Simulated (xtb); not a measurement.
# C2H5CuO (SMILES [OH][Cu]1<-[CH2]=[CH2]->1) at 3 levels

We compute a comparison of 3 runs (GFN-FF, GFN2-xTB, GFN1-xTB) of C2H5CuO. 

The calculation is run with xtb 6.7.1.

### Step 1. The structure to begin with

C2H5CuO: 9 atoms, total charge 0, spin state singlet. SMILES: `[OH][Cu]1<-[CH2]=[CH2]->1`. The shape comes from GFN2-xTB, which is rough for such elements, and wasn't checked as a minimum. This is one conformer, not always the lowest.

Bond lengths: Cu1–C2 1.930 Å, Cu1–C3 1.931 Å, C2–C3 1.381 Å, Cu1–O8 1.697 Å, C2–H4 1.081 Å, C2–H5 1.080 Å, C3–H6 1.081 Å, C3–H7 1.081 Å, O8–H9 0.955 Å. Some angles: Cu1–C2–C3 69.1°, C2–Cu1–C3 41.9°, C2–Cu1–O8 158.8°, C3–Cu1–O8 158.7°, Cu1–C3–C2 69.0°, Cu1–C2–H4 110.9°, Cu1–C2–H5 109.9°, C3–C2–H4 120.3°, C3–C2–H5 120.3°, Cu1–C3–H6 109.9°.

### Step 2. Energy and forces at GFN-FF (run 1)

Contents of coord:

```
$coord
     -0.010374596424      0.101213731235     -1.627394344005  cu
      1.160291840520      0.565991871587      1.796146886934  c
     -1.310638450995     -0.273254397621      1.761054672800  c
      2.682787487347     -0.727166612756      2.226569806340  h
      1.573215896012      2.537297473013      2.129324499967  h
     -2.848459776693      1.036250217700      2.063070702038  h
     -1.742384178689     -2.229272114699      2.163963179831  h
     -0.015817007663      0.245721087985     -4.831840728056  o
      0.511397683846     -1.256743461921     -5.680875778589  h
$end
```

On the command line:

```
$ xtb --grad --uhf 0 --gff -- coord | tee run.log
```

The program printed:

```text
* xtb version 6.7.1
[...]
         ::                     SUMMARY                     ::
         :::::::::::::::::::::::::::::::::::::::::::::::::::::
         :: total energy              -1.209435722830 Eh    ::
         :: gradient norm              0.443938080932 Eh/a0 ::
         ::.................................................::
         :: bond energy               -1.342572570949 Eh    ::
         :: angle energy               0.001368577116 Eh    ::
         :: torsion energy             0.002333498070 Eh    ::
         :: repulsion energy           0.199033321033 Eh    ::
         :: electrostat energy        -0.067589169655 Eh    ::
         :: dispersion energy         -0.003210972215 Eh    ::
         :: HB energy                 -0.000000000406 Eh    ::
         :: XB energy                  0.000000000000 Eh    ::
         :: bonded atm energy          0.001201594176 Eh    ::
         :: external energy            0.000000000000 Eh    ::
         :: add. restraining           0.000000000000 Eh    ::
         :: total charge               0.000000000000 e     ::
[...]
molecular dipole:
                 x           y           z       tot (Debye)
 q only:        0.137      -0.426       0.660       2.027
           -------------------------------------------------
          | TOTAL ENERGY               -1.209435722830 Eh   |
          | GRADIENT NORM               0.443938080932 Eh/α |
           -------------------------------------------------
########################################################################
[WARNING] Runtime exception occurred
-1- gfnff_setup: Could not read topology file.
########################################################################
[...]
```

Standard error:

```text
normal termination of xtb
```

Run time: 0.039 s. Hardware: 1 thread of AMD EPYC 7R43 (Zen 3), shared host.

### Step 3. Energy and forces at GFN2-xTB (run 2)

Contents of struc.xyz:

```xyz
9
Cu(C2H4)(OH)
Cu    -0.00549000     0.05356000    -0.86118000
C      0.61400000     0.29951000     0.95048000
C     -0.69356000    -0.14460000     0.93191000
H      1.41967000    -0.38480000     1.17825000
H      0.83251000     1.34268000     1.12679000
H     -1.50734000     0.54836000     1.09173000
H     -0.92203000    -1.17968000     1.14512000
O     -0.00837000     0.13003000    -2.55690000
H      0.27062000    -0.66504000    -3.00619000
```

On the command line:

```
$ xtb struc.xyz --json --chrg 0 --grad | tee out.txt
```

The program printed (excerpt; [...] marks lines left out):

```text
* xtb version 6.7.1
[...]
          :  # basis functions                  27          :
[...]
          :  # electrons                        30          :
[...]
          :  Hamiltonian                  GFN2-xTB          :
[...]
          :  net charge                          0          :
          :  unpaired electrons                  0          :
[...]
   *** convergence criteria satisfied after 13 iterations ***
[...]
         ::                     SUMMARY                     ::
         :::::::::::::::::::::::::::::::::::::::::::::::::::::
         :: total energy             -14.759899010894 Eh    ::
         :: gradient norm              0.000915795521 Eh/a0 ::
         :: HOMO-LUMO gap              3.001440529194 eV    ::
         ::.................................................::
         :: SCC energy               -14.898493342918 Eh    ::
         :: -> isotropic ES            0.063560815301 Eh    ::
         :: -> anisotropic ES         -0.002251015370 Eh    ::
         :: -> anisotropic XC          0.003401946123 Eh    ::
         :: -> dispersion             -0.003715662782 Eh    ::
         :: repulsion energy           0.138594332024 Eh    ::
         :: add. restraining           0.000000000000 Eh    ::
         :: total charge              -0.000000000000 e     ::
         :::::::::::::::::::::::::::::::::::::::::::::::::::::
[...]
        15        2.0000           -0.3709362             -10.0937 (HOMO)
        16                         -0.2606353              -7.0922 (LUMO)
[...]
molecular dipole:
                 x           y           z       tot (Debye)
 q only:        0.126      -0.424       1.379
   full:        0.162      -0.526       1.289       3.562
molecular quadrupole (traceless):
[...]
          | TOTAL ENERGY              -14.759899010894 Eh   |
          | GRADIENT NORM               0.000915795521 Eh/α |
          | HOMO-LUMO GAP               3.001440529194 eV   |
           -------------------------------------------------
[...]
```

Standard error:

```text
normal termination of xtb
```

It took 0.072 s on 1 thread of AMD EPYC 7R43 (Zen 3), shared host.

### Step 4. Energy and gradient at GFN1-xTB (run 3)

Contents of .CHRG:

```
0
```

Contents of .UHF:

```
0
```

coord is that of step 2.

On the command line:

```
$ xtb coord --grad --gfn 1 --json > xtb.out 2> xtb.err
```

The program printed:

```text
* xtb version 6.7.1
[...]
          :  # basis functions                  32          :
[...]
          :  # electrons                        30          :
[...]
          :  Hamiltonian                  GFN1-xTB          :
[...]
          :  net charge                          0          :
          :  unpaired electrons                  0          :
[...]
   *** convergence criteria satisfied after 10 iterations ***
[...]
         ::                     SUMMARY                     ::
         :::::::::::::::::::::::::::::::::::::::::::::::::::::
         :: total energy             -16.068111378244 Eh    ::
         :: gradient norm              0.030387696773 Eh/a0 ::
         :: HOMO-LUMO gap              2.637864177625 eV    ::
         ::.................................................::
         :: SCC energy               -16.209039372345 Eh    ::
         :: -> electrostatic           0.067373978955 Eh    ::
         :: repulsion energy           0.143195592986 Eh    ::
         :: dispersion energy         -0.002267598886 Eh    ::
         :: halogen bond corr.         0.000000000000 Eh    ::
         :: add. restraining           0.000000000000 Eh    ::
         :: total charge               0.000000000000 e     ::
         :::::::::::::::::::::::::::::::::::::::::::::::::::::
[...]
        15        2.0000           -0.3812906             -10.3754 (HOMO)
        16                         -0.2843509              -7.7376 (LUMO)
[...]
     #   Z sym  total        # sym  WBO       # sym  WBO       # sym  WBO
 ---------------------------------------------------------------------------
     1  29 cu   2.143 --     8 o    1.016     2 c    0.501     3 c    0.501
     2   6 c    3.997 --     3 c    1.540     4 h    0.961     5 h    0.959
                             1 cu   0.501
     3   6 c    3.997 --     2 c    1.540     7 h    0.961     6 h    0.959
                             1 cu   0.501
     4   1 h    1.006 --     2 c    0.961
     5   1 h    1.005 --     2 c    0.959
     6   1 h    1.005 --     3 c    0.959
     7   1 h    1.006 --     3 c    0.961
     8   8 o    1.961 --     1 cu   1.016     9 h    0.869
     9   1 h    0.906 --     8 o    0.869
 ---------------------------------------------------------------------------
[...]
          | TOTAL ENERGY              -16.068111378244 Eh   |
          | GRADIENT NORM               0.030387696773 Eh/α |
          | HOMO-LUMO GAP               2.637864177625 eV   |
           -------------------------------------------------
[...]
```

Standard error:

```text
normal termination of xtb
```

Wall time 0.055 s (1 thread of AMD EPYC 7R43 (Zen 3), shared host).

### Step 5. The series

| run | level | energy (Eh) | dipole moment (D) | dispersion energy (kJ/mol) | largest force (eV/Å) | wall time |
| --- | --- | --- | --- | --- | --- | --- |
| 1 | GFN-FF | -1.209436 | 2.03 | -8.43 | 16.429 | 0.039 s |
| 2 | GFN2-xTB | -14.759899 | 3.56 | -9.76 | 0.029 | 0.072 s |
| 3 | GFN1-xTB | -16.068111 | 3.73 | -5.95 | 1.091 | 0.055 s |

### Step 6. Summary of results

```
                       quantity         value
            run 3: total energy  -16.06811 Eh
           run 3: dipole moment        3.73 D
             run 3: HOMO energy     -10.38 eV
             run 3: LUMO energy      -7.74 eV
           run 3: HOMO–LUMO gap       2.64 eV
       run 3: dispersion energy  -5.95 kJ/mol
run 3: largest force on an atom    1.091 eV/Å
```

What this shows: The dipole moment (its size) runs from 2.03 D (GFN-FF) to 3.73 D (GFN1-xTB). Force-field and semi-empirical energies have zeros of their own, so their totals don't compare. All runs together took 0.17 s, the longest 0.072 s.
